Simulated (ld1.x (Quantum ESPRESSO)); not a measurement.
# A TM potential for At, from input to tests

Do these settings give a usable potential? It is generated, then checked for transferability, scattering, ghosts and hardness.

Method: ld1.x (Quantum ESPRESSO) 7.5, revPBE, scalar-relativistic.

## Step 1: Starting point

Typed settings, in words:

- element: astatine (At, Z = 85)
- type: norm-conserving Troullier–Martins (Kleinman–Bylander form)
- frozen core: [Xe] 4f14
- valence charge: 17
- reference configuration: 5d10 6s2 6p3 (charge +2)
- partial waves: 6s (bound): rc 1.80 bohr; 6p (bound): rc 2.10 bohr; 5d (bound): rc 1.05 bohr
- local potential: the d channel
- core correction: not asked for

An earlier all-electron run gives the scale for the radii.

All-electron outer shells of the reference configuration (revPBE, scalar-relativistic, ld1.x):

```csv
shell,level (eV),outermost node (bohr),outermost maximum (bohr)
5p,-135.93,0.46,0.82
5d,-58.62,0.49,0.97
6s,-37.17,0.93,1.68
6p,-23.00,1.07,2.08
5f,-5.57,0.54,3.56
```

## Step 2: Generating the potential

The input, At.in:

```
 &input
   title='At', zed=85., rel=1, dft='REVPBE', iswitch=3,
   config='[Xe] 4f14 5d10 6s2 6p3',
   nld=3, rlderiv=2.30, eminld=-6.0, emaxld=5.0, deld=0.02
 /
 &inputp
   pseudotype=2, tm=.true., lloc=2,
   nlcc=.false.,
   file_pseudopw='At.UPF', file_wfcaegen='ae.wfc', file_wfcncgen='nc.wfc', file_beta='beta', file_chi='chi'
 /
3
6S  1  0   2.00   0.00  1.80  1.80  0.0
6P  2  1   3.00   0.00  2.10  2.10  0.0
5D  3  2  10.00   0.00  1.05  1.05  0.0
 &test
   configts(1)='5d10 6s2 6p3'
 /
```

Command:

```sh
$ ld1.x < At.in > At.out
```

Output in At.out (without the banner and most projector matrices):

```text
     Program LD1 v.7.5
     --------------------------- All-electron run ----------------------------

     At
     scalar relativistic calculation

     atomic number is 85.00
     dft =REVPBE   lsd =0 sic =0 latt =0  beta=0.20 tr2=1.0E-14
     Exchange-correlation= REVPBE
                           (   1   4   4   4   0   0   0)
     mesh =1285 r(mesh) = 100.21809 a.u. xmin = -7.00 dx = 0.01250
     1 Ry =  13.60569312 eV, c = 137.03599908

     n l     nl                  e(Ry)          e(Ha)          e(eV)
     1 0     1S 1( 2.00)     -7053.3930     -3526.6965    -95966.3013
     2 0     2S 1( 2.00)     -1279.8532      -639.9266    -17413.2893
     2 1     2P 1( 6.00)     -1088.2521      -544.1260    -14806.4240
     3 0     3S 1( 2.00)      -313.3395      -156.6697     -4263.2006
     3 1     3P 1( 6.00)      -259.0031      -129.5015     -3523.9165
     4 0     4S 1( 2.00)       -74.8848       -37.4424     -1018.8596
     4 1     4P 1( 6.00)       -57.0975       -28.5488      -776.8512
     3 2     3D 1(10.00)      -206.2489      -103.1245     -2806.1599
     5 0     5S 1( 2.00)       -15.1133        -7.5566      -205.6268
     5 1     5P 1( 6.00)        -9.9904        -4.9952      -135.9263
     4 2     4D 1(10.00)       -37.3295       -18.6648      -507.8940
     4 3     4F 1(14.00)       -15.7041        -7.8521      -213.6653
     5 2     5D 1(10.00)        -4.3084        -2.1542       -58.6185
     6 0     6S 1( 2.00)        -2.7321        -1.3660       -37.1717
     6 1     6P 1( 3.00)        -1.6907        -0.8454       -23.0032

     final scf error:  7.2E-15 reached in  26 iterations

     Etot =  -45734.611461 Ry,  -22867.305730 Ha, -622251.088634 eV

     Ekin =   52288.321390 Ry,   26144.160695 Ha,  711418.854748 eV
     Encl = -114520.070215 Ry,  -57260.035108 Ha,-1558124.931775 eV
     Eh   =   17319.123910 Ry,    8659.561955 Ha,  235638.685083 eV
     Exc  =    -821.986546 Ry,    -410.993273 Ha,  -11183.696691 eV

     normalization and overlap integrals

     s(1S/1S) =  1.000000  <r> =   0.0153  <r2> =    0.0003  r(max) =   0.0093
     s(2S/2S) =  1.000000  <r> =   0.0643  <r2> =    0.0049  r(max) =   0.0541
     s(2P/2P) =  1.000000  <r> =   0.0588  <r2> =    0.0042  r(max) =   0.0454
     s(3S/3S) =  1.000000  <r> =   0.1658  <r2> =    0.0315  r(max) =   0.1526
     s(3P/3P) =  1.000000  <r> =   0.1685  <r2> =    0.0329  r(max) =   0.1545
     s(4S/4S) =  1.000000  <r> =   0.3632  <r2> =    0.1488  r(max) =   0.3438
     s(4P/4P) =  1.000000  <r> =   0.3884  <r2> =    0.1713  r(max) =   0.3614
     s(3D/3D) =  1.000000  <r> =   0.1528  <r2> =    0.0273  r(max) =   0.1265
     s(5S/5S) =  1.000000  <r> =   0.7885  <r2> =    0.6956  r(max) =   0.7370
     s(5P/5P) =  1.000000  <r> =   0.8947  <r2> =    0.9004  r(max) =   0.8248
     s(4D/4D) =  1.000000  <r> =   0.4064  <r2> =    0.1903  r(max) =   0.3706
     s(4F/4F) =  1.000000  <r> =   0.4177  <r2> =    0.2071  r(max) =   0.3270
     s(5D/5D) =  1.000000  <r> =   1.1175  <r2> =    1.4311  r(max) =   0.9703
     s(6S/6S) =  1.000000  <r> =   1.8842  <r2> =    3.9725  r(max) =   1.6818
     s(6P/6P) =  1.000000  <r> =   2.3540  <r2> =    6.2307  r(max) =   2.0800

     ------------------------ End of All-electron run ------------------------

     --------------------- Generating NC pseudopotential ---------------------

      Generating local pot.: lloc=2, matching radius rcloc =   1.0500

      Wfc   6S  rcut= 1.790  Using Troullier-Martins method

      Wfc   6P  rcut= 2.080  Using Troullier-Martins method

     ------------------- End of pseudopotential generation -------------------

     [... the all-electron block is printed once more ...]


     Computing logarithmic derivative in   2.31317
     Computing logarithmic derivative in   2.31317
     Computing the partial wave expansion
     R is outside the sphere for l=    0 j= 0.00
     R is outside the sphere for l=    1 j= 0.00
       no projector for channel:   2

     ---------------------- Testing the pseudopotential ----------------------

     At
     scalar relativistic calculation

     atomic number is 85.00   valence charge is 17.00
     dft =REVPBE   lsd =0 sic =0 latt =0  beta=0.20 tr2=1.0E-14
     mesh =1285 r(mesh) = 100.21809 xmin = -7.00 dx = 0.01250

     n l     nl             e AE (Ry)        e PS (Ry)    De AE-PS (Ry)
     3 2     5D   1(10.00)       -4.30838       -4.30839        0.00001
     1 0     6S   1( 2.00)       -2.73207       -2.73208        0.00001
     2 1     6P   1( 3.00)       -1.69070       -1.69070        0.00000

     eps = 1.4E-15  iter = 11

     Etot =  -45734.611461 Ry,  -22867.305730 Ha, -622251.088634 eV
     Etotps =  -188.232504 Ry,     -94.116252 Ha,   -2561.033685 eV

     Ekin =      95.984134 Ry,      47.992067 Ha,    1305.930674 eV
     Encl =    -412.055838 Ry,    -206.027919 Ha,   -5606.305287 eV
     Ehrt =     140.002805 Ry,      70.001402 Ha,    1904.835199 eV
     Ecxc =     -18.160754 Ry,      -9.080377 Ha,    -247.089644 eV
     Epseu=       5.997149 Ry,       2.998575 Ha,      81.595374 eV

     ---------------------- End of pseudopotential test ----------------------
```

Wall time 1.9 s (1 thread, shared host). (Generation and the later configuration tests together.)

Partial waves on a coarse radial grid (AE all-electron, PS pseudo):

```
r (bohr)    5d AE   5d PS    6p AE   6p PS
   0.105   0.3804  0.0058  -0.1560  0.0023
   0.210  -0.2485  0.0443   0.0766  0.0094
   0.315  -0.5669  0.1386   0.2419  0.0214
   0.420  -0.3052  0.2952   0.0607  0.0387
   0.525   0.1589  0.4993  -0.1896  0.0617
   0.630   0.5784  0.7177  -0.3458  0.0910
   0.735   0.8691  0.9076  -0.3771  0.1271
   0.840   1.0280  1.0337  -0.3093  0.1707
   0.945   1.0821  1.0823  -0.1811  0.2219
   1.050   1.0637  1.0637  -0.0258  0.2805
   1.155   1.0009  1.0009   0.1332  0.3457
   1.260   0.9139  0.9139   0.2813  0.4155
   1.365   0.8171  0.8171   0.4109  0.4871
   1.470   0.7194  0.7194   0.5189  0.5569
   1.575   0.6262  0.6262   0.6048  0.6208
   1.680   0.5402  0.5402   0.6698  0.6751
   1.785   0.4629  0.4629   0.7156  0.7168
   1.890   0.3944  0.3944   0.7448  0.7449
   1.995   0.3345  0.3345   0.7595  0.7595
   2.100   0.2826  0.2826   0.7621  0.7621
   2.205   0.2380  0.2380   0.7546  0.7546
   2.310   0.1998  0.1998   0.7389  0.7389
   2.415   0.1673  0.1673   0.7169  0.7169
   2.520   0.1398  0.1398   0.6899  0.6899
   2.625   0.1165  0.1165   0.6594  0.6594
   2.730   0.0970  0.0970   0.6264  0.6264
```

(Part 1 of 2 ends here.)
